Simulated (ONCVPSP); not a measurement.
# An ONCV potential for copper, from input to tests

Aim: build the potential from the settings below, then test how well it stands in for the atom: other configurations, scattering, ghost states and the plane-wave cutoff that it needs.

Method: ONCVPSP 4.0.1.1 (patched build), PBEsol, scalar-relativistic.

## 1. The atom and the settings

The settings as typed:

```
element                 : copper (Cu, Z = 29)
type                    : optimised norm-conserving Vanderbilt (ONCV)
frozen core             : [Ne] 3s2
valence charge          : 17
reference configuration : 3p6 3d10 4s1
partial waves           : 4s: rc 1.85 bohr, ncon 4, nbas 8, qcut 3.9 1/bohr, 2 projectors, debl 4 Ha; 3p: rc 1.00 bohr, ncon 4, nbas 7, qcut 11.5 1/bohr, 2 projectors, debl 2.9 Ha; 3d: rc 1.50 bohr, ncon 4, nbas 9, qcut 12.5 1/bohr, 3 projectors, debl 1.1 Ha
local potential         : polynomial inside 1.00 bohr (lpopt 5, dvloc0 0 Ha)
core correction         : not asked for
```

The nodes and maxima of the atom's own shells, from an earlier all-electron run, set the scale for the radii.

All-electron outer shells of the reference configuration (PBEsol, scalar-relativistic, ld1.x):

| shell | level (eV) | outermost node (bohr) | outermost maximum (bohr) |
| --- | --- | --- | --- |
| 3s | -114.40 | 0.29 | 0.61 |
| 3p | -72.00 | 0.26 | 0.62 |
| 3d | -5.06 | – | 0.60 |
| 4s | -4.61 | 0.89 | 2.27 |
| 4p | -0.64 | 0.98 | 3.56 |

## 2. Generation

Contents of Cu.dat:

```
# ATOM AND REFERENCE CONFIGURATION
# atsym  z   nc   nv     iexc    psfile
  Cu 29.00    4    3  -116133      upf
#
#   n    l    f
    1    0    2.00
    2    0    2.00
    2    1    6.00
    3    0    2.00
    3    1    6.00
    3    2   10.00
    4    0    1.00
#
# PSEUDOPOTENTIAL AND OPTIMIZATION
# lmax
    2
#
#   l,   rc,      ep,       ncon, nbas, qcut
    0    1.85    0.00    4    8    3.90
    1    1.00    0.00    4    7   11.50
    2    1.50    0.00    4    9   12.50
#
# LOCAL POTENTIAL
# lloc, lpopt,  rc(5),   dvloc0
    4    5    1.00    0.00
#
# VANDERBILT-KLEINMAN-BYLANDER PROJECTORs
# l, nproj, debl
    0    2    4.00
    1    2    2.90
    2    3    1.10
#
# MODEL CORE CHARGE
# icmod, fcfact, rcfact
    0    0.00    0.00
#
# LOG DERIVATIVE ANALYSIS
# epsh1, epsh2, depsh
   -4.00    5.00    0.02
#
# OUTPUT GRID
# rlmax, drl
    6.00    0.01
#
# TEST CONFIGURATIONS
# ncnf
    4
# nvcnf
#   n    l    f
    3
    3    1    6.00
    3    2   10.00
    4    0    0.00
#
    3
    3    1    6.00
    3    2    9.00
    4    0    0.00
#
    3
    3    1    6.00
    3    2    8.00
    4    0    0.00
#
    3
    3    1    6.00
    3    2    9.00
    4    0    1.00
#
```

Command:

```sh
$ oncvpsp.x < Cu.dat > Cu.out
```

The output, Cu.out (without the consistency checks and plot data):

```text
ONCVPSP  (Optimized Norm-Conservinng Vanderbilt PSeudopotential)
scalar-relativistic version 4.0.1.1, modified

#   n    l    f        energy (Ha)
    1    0    2.00    -3.2497347E+02
    2    0    2.00    -3.9007500E+01
    2    1    6.00    -3.3677990E+01
    3    0    2.00    -4.2042910E+00
    3    1    6.00    -2.6459231E+00
    3    2   10.00    -1.8594224E-01
    4    0    1.00    -1.6936025E-01

Reference configufation results
  iterations    41
  all-electron total energy (Ha)   -1.65349048D+03

Begin loop to  construct optimized pseudo wave functions
and semi-local pseudopoentials for all angular momenta

   Wellstate for l =  0  n =  6
     eigenvalue =   3.8306
     asymptotic potential =   4.3306
     half-point radius =  3.1096

Calculating optimized projector #   1

 for l=   0

    Fraction of norm inside rc  0.180979
    Optimizing pswf for qcut=   3.90 a_B^-1,  ecut=   7.61 Ha
    Residual kinetic energy error=  6.01D-05 Ha

    Energy error per electron        Cutoff
         Ha          eV             Ha
         0.01000     0.27211        3.37
         0.00100     0.02721        5.50
         0.00010     0.00272        7.27
         0.00001     0.00027       14.04

Calculating optimized projector #   2

 for l=   0

    Fraction of norm inside rc  0.124319
    Optimizing pswf for qcut=   3.90 a_B^-1,  ecut=   7.61 Ha
    Residual kinetic energy error=  3.29D-02 Ha

    Energy error per electron        Cutoff
         Ha          eV             Ha
         0.01000     0.27211        9.60
         0.00100     0.02721       16.58
         0.00010     0.00272       58.24
         0.00001     0.00027       72.77

   Wellstate for l =  1  n =  4
     eigenvalue =   0.2541
     asymptotic potential =   0.7541
     half-point radius =  3.4888

Calculating optimized projector #   1

 for l=   1

    Fraction of norm inside rc  0.815140
    Optimizing pswf for qcut=  11.49 a_B^-1,  ecut=  65.96 Ha
    Residual kinetic energy error=  9.92D-07 Ha

    Energy error per electron        Cutoff
         Ha          eV             Ha
         0.01000     0.27211       36.22
         0.00100     0.02721       45.83
         0.00010     0.00272       53.85
         0.00001     0.00027       60.37

Calculating optimized projector #   2

 for l=   1

    Fraction of norm inside rc  0.034218
    Optimizing pswf for qcut=  11.49 a_B^-1,  ecut=  65.96 Ha
    Residual kinetic energy error=  6.06D-07 Ha

    Energy error per electron        Cutoff
         Ha          eV             Ha
         0.01000     0.27211       25.70
         0.00100     0.02721       36.30
         0.00010     0.00272       45.85
         0.00001     0.00027       53.34

   Wellstate for l =  2  n =  4
     eigenvalue =   0.9141
     asymptotic potential =   1.4141
     half-point radius =  3.1831

   Wellstate for l =  2  n =  5
     eigenvalue =   2.0141
     asymptotic potential =   2.5141
     half-point radius =  3.6100

Calculating optimized projector #   1

 for l=   2

    Fraction of norm inside rc  0.816522
    Optimizing pswf for qcut=  12.51 a_B^-1,  ecut=  78.29 Ha
    Residual kinetic energy error=  9.86D-06 Ha

    Energy error per electron        Cutoff
         Ha          eV             Ha
         0.01000     0.27211       43.34
         0.00100     0.02721       51.53
         0.00010     0.00272       58.33
         0.00001     0.00027       75.81

Calculating optimized projector #   2

 for l=   2

    Fraction of norm inside rc  0.114928
    Optimizing pswf for qcut=  12.51 a_B^-1,  ecut=  78.29 Ha
    Residual kinetic energy error=  1.53D-08 Ha

    Energy error per electron        Cutoff
         Ha          eV             Ha
         0.01000     0.27211       41.13
         0.00100     0.02721       51.07
         0.00010     0.00272       59.17
         0.00001     0.00027       65.82

Calculating optimized projector #   3

 for l=   2

    Fraction of norm inside rc  0.096182
    Optimizing pswf for qcut=  12.51 a_B^-1,  ecut=  78.29 Ha
    Residual kinetic energy error=  1.10D-07 Ha

    Energy error per electron        Cutoff
         Ha          eV             Ha
         0.01000     0.27211       42.91
         0.00100     0.02721       53.49
         0.00010     0.00272       61.98
         0.00001     0.00027       68.62

Construct Vanderbilt / Kleinmman-Bylander projectors

B matrix Hermiticity error, ll=   0
   1   2   -1.7904E-04

  Orthonormal projector coefficients  9.4076E+00  8.6761E-01

B matrix Hermiticity error, ll=   1
   1   2    3.4262E-04

  Orthonormal projector coefficients  1.8123E+00 -1.1996E+00

B matrix Hermiticity error, ll=   2
   1   2    1.3586E-04
   1   3   -2.1340E-04
   2   3    5.8563E-05

  Orthonormal projector coefficients -1.1894E+01 -5.6772E+00 -1.0927E+00

Pseudoatom total energy -144.727159

Diagnostic tests using Vanderbilt-Kleinman-Bylander pseudopotentials
  1 or more projectors used as specified by nproj input data

   l    rcore       rmatch      e in        delta e   norm test  slope test

   0   1.8572085   1.9135974  -0.1693602   0.0000002   1.0000564   1.0000454
   0   1.8572085   1.9135974   3.8306398   0.0000306   1.0002156   1.0002156

   1   1.0029254   1.0333764  -2.6459231   0.0000054   1.0002054   1.0002444
   1   1.0029254   1.0333764   0.2540769   0.0000639   1.0004431   1.0004431

   2   1.5063689   1.5521055  -0.1859422  -0.0000034   1.0001339   1.0001391
   2   1.5063689   1.5521055   0.9140578   0.0000058   1.0002511   1.0002511
   2   1.5063689   1.5521055   2.0140578   0.0000303   1.0002424   1.0002424

 Testing for bound ghosts
   n   l    E NL Schr. Eq   E Basis Diag.   E Cutoff

       0                       -0.508106     75.34  WARNING - GHOST(-)
   1   0       -0.169360       -0.147526     75.34

   2   1       -2.645918       -2.645586    221.57

   3   2       -0.185946       -0.183301    244.36

 Testing for highly-localized positive-energy ghosts
       l    <radius>/rc     E Basis Diag.   E Cutoff

Test configuration 0

   n   l     f        eae           eps        diff
   1   0  2.0000 -324.97347039
   2   0  2.0000  -39.00749990
   2   1  6.0000  -33.67798976
   3   0  2.0000   -4.20429104
   3   1  6.0000   -2.64592314   -2.64591775    5.39D-06
   3   2 10.0000   -0.18594224   -0.18594564   -3.40D-06
   4   0  1.0000   -0.16936025   -0.16936009    1.56D-07

    Total energies and differences
      AE_ref= -1.65349048D+03  AE_tst= -1.65349048D+03  dif=  0.00D+00
      PS_ref= -1.44727159D+02  PS_tst= -1.44727159D+02  dif= -3.69D-13
      PSP excitation error=  3.69D-13

Test configuration 1

   n   l     f        eae           eps        diff
   1   0  2.0000 -325.28907822
   2   0  2.0000  -39.31314948
   2   1  6.0000  -33.98450218
   3   0  2.0000   -4.51954537
   3   1  6.0000   -2.96243084   -2.95935942    3.07D-03
   3   2 10.0000   -0.50135177   -0.50101769    3.34D-04

    Total energies and differences
      AE_ref= -1.65349048D+03  AE_tst= -1.65319260D+03  dif=  2.98D-01
      PS_ref= -1.44727159D+02  PS_tst= -1.44429053D+02  dif=  2.98D-01
      PSP excitation error= -2.29D-04

Test configuration 2

   n   l     f        eae           eps        diff
   1   0  2.0000 -325.91458699
   2   0  2.0000  -39.95090070
   2   1  6.0000  -34.62084051
   3   0  2.0000   -5.14282741
   3   1  6.0000   -3.58067272   -3.57765857    3.01D-03
   3   2  9.0000   -1.08797326   -1.08579557    2.18D-03

    Total energies and differences
      AE_ref= -1.65349048D+03  AE_tst= -1.65240935D+03  dif=  1.08D+00
      PS_ref= -1.44727159D+02  PS_tst= -1.43646763D+02  dif=  1.08D+00
      PSP excitation error=  7.37D-04

Test configuration 3

psatom: WARNING lschvkbb convergence error n,l,iter=   3   2   3
ea(ii),et,emin,emax -1.859456E-01 -2.045402E-01 -2.045402E-01 -2.045402E-01
run_config: WARNING for fully non-local PS atom, stg. 1
 WARNING no output for configuration 4

Test configuration 4

   n   l     f        eae           eps        diff
   1   0  2.0000 -325.51204976
   2   0  2.0000  -39.55999597
   2   1  6.0000  -34.22896740
   3   0  2.0000   -4.74423277
   3   1  6.0000   -3.18165313   -3.18359602   -1.94D-03
   3   2  9.0000   -0.69412915   -0.69372235    4.07D-04
   4   0  1.0000   -0.49925759   -0.49850546    7.52D-04

    Total energies and differences
      AE_ref= -1.65349048D+03  AE_tst= -1.65306388D+03  dif=  4.27D-01
      PS_ref= -1.44727159D+02  PS_tst= -1.44300655D+02  dif=  4.27D-01
      PSP excitation error=  9.06D-05
```

Wall time 3.6 s (1 thread of AMD EPYC 9R45, shared host).

Partial waves on a coarse radial grid (AE all-electron, PS pseudo):

| r (bohr) | 3d AE | 3d PS | 3p AE | 3p PS |
| --- | --- | --- | --- | --- |
| 0.093 | 0.0880 | 0.0113 | -0.5998 | 0.0778 |
| 0.185 | 0.3398 | 0.0816 | -0.4768 | 0.2853 |
| 0.278 | 0.6064 | 0.2418 | 0.1229 | 0.5683 |
| 0.370 | 0.8021 | 0.4724 | 0.6842 | 0.8488 |
| 0.463 | 0.9183 | 0.7271 | 1.0501 | 1.0705 |
| 0.555 | 0.9660 | 0.9387 | 1.2154 | 1.1945 |
| 0.648 | 0.9669 | 1.0670 | 1.2389 | 1.2204 |
| 0.740 | 0.9388 | 1.0972 | 1.1755 | 1.1675 |
| 0.833 | 0.8941 | 1.0489 | 1.0663 | 1.0644 |
| 0.925 | 0.8422 | 0.9577 | 0.9407 | 0.9404 |
| 1.018 | 0.7870 | 0.8552 | 0.8124 | 0.8123 |
| 1.110 | 0.7328 | 0.7647 | 0.6929 | 0.6928 |
| 1.203 | 0.6802 | 0.6912 | 0.5840 | 0.5839 |
| 1.295 | 0.6310 | 0.6334 | 0.4893 | 0.4892 |
| 1.388 | 0.5846 | 0.5848 | 0.4068 | 0.4068 |
| 1.480 | 0.5421 | 0.5420 | 0.3374 | 0.3373 |
| 1.573 | 0.5024 | 0.5024 | 0.2782 | 0.2782 |
| 1.665 | 0.4664 | 0.4663 | 0.2293 | 0.2293 |
| 1.758 | 0.4328 | 0.4328 | 0.1881 | 0.1881 |
| 1.850 | 0.4024 | 0.4023 | 0.1544 | 0.1544 |
| 1.943 | 0.3741 | 0.3740 | 0.1263 | 0.1262 |
| 2.035 | 0.3483 | 0.3483 | 0.1034 | 0.1033 |
| 2.128 | 0.3243 | 0.3243 | 0.0843 | 0.0843 |
| 2.220 | 0.3025 | 0.3024 | 0.0689 | 0.0689 |
| 2.313 | 0.2821 | 0.2820 | 0.0561 | 0.0561 |
| 2.405 | 0.2634 | 0.2634 | 0.0458 | 0.0457 |

## 3. The configuration tests of the same run

1 test gave no usable energy difference (3p6 3d8 4s0).

The tests as a table, with energies relative to 3p6 3d10 4s1.

```csv
valence configuration,charge,ΔE all-electron (eV),error AE − PS (meV)
3p6 3d10 4s0,+1,8.106,-6.2
3p6 3d9 4s0,+2,29.419,+20
3p6 3d9 4s1,+1,11.608,+2.5
```

## 4. Scattering by logarithmic derivatives

Taken from the files of the generation run. The phase is arctan(r·R′/R) of the radial function R, unwrapped, with energies in Ha. A pole is an energy at which the radial function vanishes at the test radius. The pseudo phase is shifted by a multiple of π to meet the all-electron one at the reference energy. Levels narrower than the energy grid can be missing from the poles. The last column is the largest difference on the grid between −0.5 and +0.5 Ha.

```tsv
channel	radius (bohr)	reference (Ha)	poles AE	poles PS	window around the reference with phases within 0.05 rad (Ha)	largest difference near zero (rad)
s	1.88	-0.17	2.50	-0.51, 2.50	above -0.5	0.005
p	1.01	-2.65	-0.48	-0.48	the whole range	0.000
d	1.52	-0.19	0.28	0.28	the whole range	0.000
```

Phases (rad) along the scan:

| E (Ha) | s AE | s PS | d AE | d PS |
| --- | --- | --- | --- | --- |
| -3.98 | 1.368 | 4.457 | 1.280 | 1.280 |
| -3.50 | 1.311 | 4.433 | 1.255 | 1.255 |
| -3.02 | 1.272 | 4.400 | 1.223 | 1.223 |
| -2.54 | 1.224 | 4.354 | 1.179 | 1.179 |
| -2.06 | 1.155 | 4.287 | 1.114 | 1.114 |
| -1.58 | 1.045 | 4.177 | 1.003 | 1.003 |
| -1.10 | 0.838 | 3.968 | 0.757 | 0.757 |
| -0.62 | 0.374 | 3.492 | -0.059 | -0.059 |
| -0.14 | -0.453 | -0.453 | -1.217 | -1.217 |
| 0.34 | -1.020 | -1.020 | -1.605 | -1.605 |
| 0.82 | -1.272 | -1.272 | -1.802 | -1.802 |
| 1.30 | -1.403 | -1.404 | -1.985 | -1.985 |
| 1.78 | -1.485 | -1.486 | -2.240 | -2.240 |
| 2.26 | -1.545 | -1.546 | -2.703 | -2.703 |
| 2.74 | -1.595 | -1.595 | -3.418 | -3.418 |
| 3.22 | -1.642 | -1.642 | -3.962 | -3.962 |
| 3.70 | -1.693 | -1.693 | -4.240 | -4.240 |
| 4.18 | -1.758 | -1.758 | -4.391 | -4.392 |
| 4.66 | -1.854 | -1.857 | -4.486 | -4.486 |

## 5. Plane-wave cutoff and ghosts

Read off the output, the cutoffs (Ha) at which the residual kinetic energy of the hardest occupied pseudo-wave falls to 1 and 0.1 mHa per electron: 52 Ha and 58 Ha.

The program's own ghost test: GHOST(-) flagged for s at -13.8 eV; no localised positive-energy state flagged.

Cutoff (Ha) at which the first wave of each channel reaches a given error (Ha per electron):

| error | s | p | d |
| --- | --- | --- | --- |
| 1.0e-02 | 3.4 | 36.2 | 43.3 |
| 3.2e-03 | 4.6 | 41.2 | 47.6 |
| 1.0e-03 | 5.5 | 45.8 | 51.5 |
| 3.2e-04 | 6.4 | 50.1 | 55.2 |
| 1.0e-04 | 7.3 | 53.8 | 58.3 |
| 3.2e-05 | 9.2 | 57.2 | 62.0 |
| 1.0e-05 | 14.0 | 60.4 | 75.8 |

## 6. Summary of results

| quantity | value |
| --- | --- |
| cutoffs for 1 and 0.1 mHa per electron, occupied waves | 52 Ha and 58 Ha |
| bound ghosts | s at -13.83 eV |
| GHOST(+) flags | none at low energy |
| largest test error (AE − PS) | +20 meV, for 3p6 3d9 4s0 (1 test unsolved) |
| largest phase difference near zero energy, channels read | 0.005 rad |

A bound ghost (s) makes it unfit for use: electrons can fall into a state that the atom doesn't have. By total energies transferability is good where solved: the largest error is 20 meV on 29.4 eV, for 3p6 3d9 4s0. Atomic tests can pass in spite of a ghost, since they solve only for the levels asked. Of the tests 1 gave no usable energy difference, which is a warning in itself. By its cutoff, 52 Ha for the looser tolerance, it is hard. Near zero energy the phases of the channels with partial waves agree within 0.005 rad. The pseudo curves have a pole with no partner nearby in the atom's: s at -0.51 Ha.
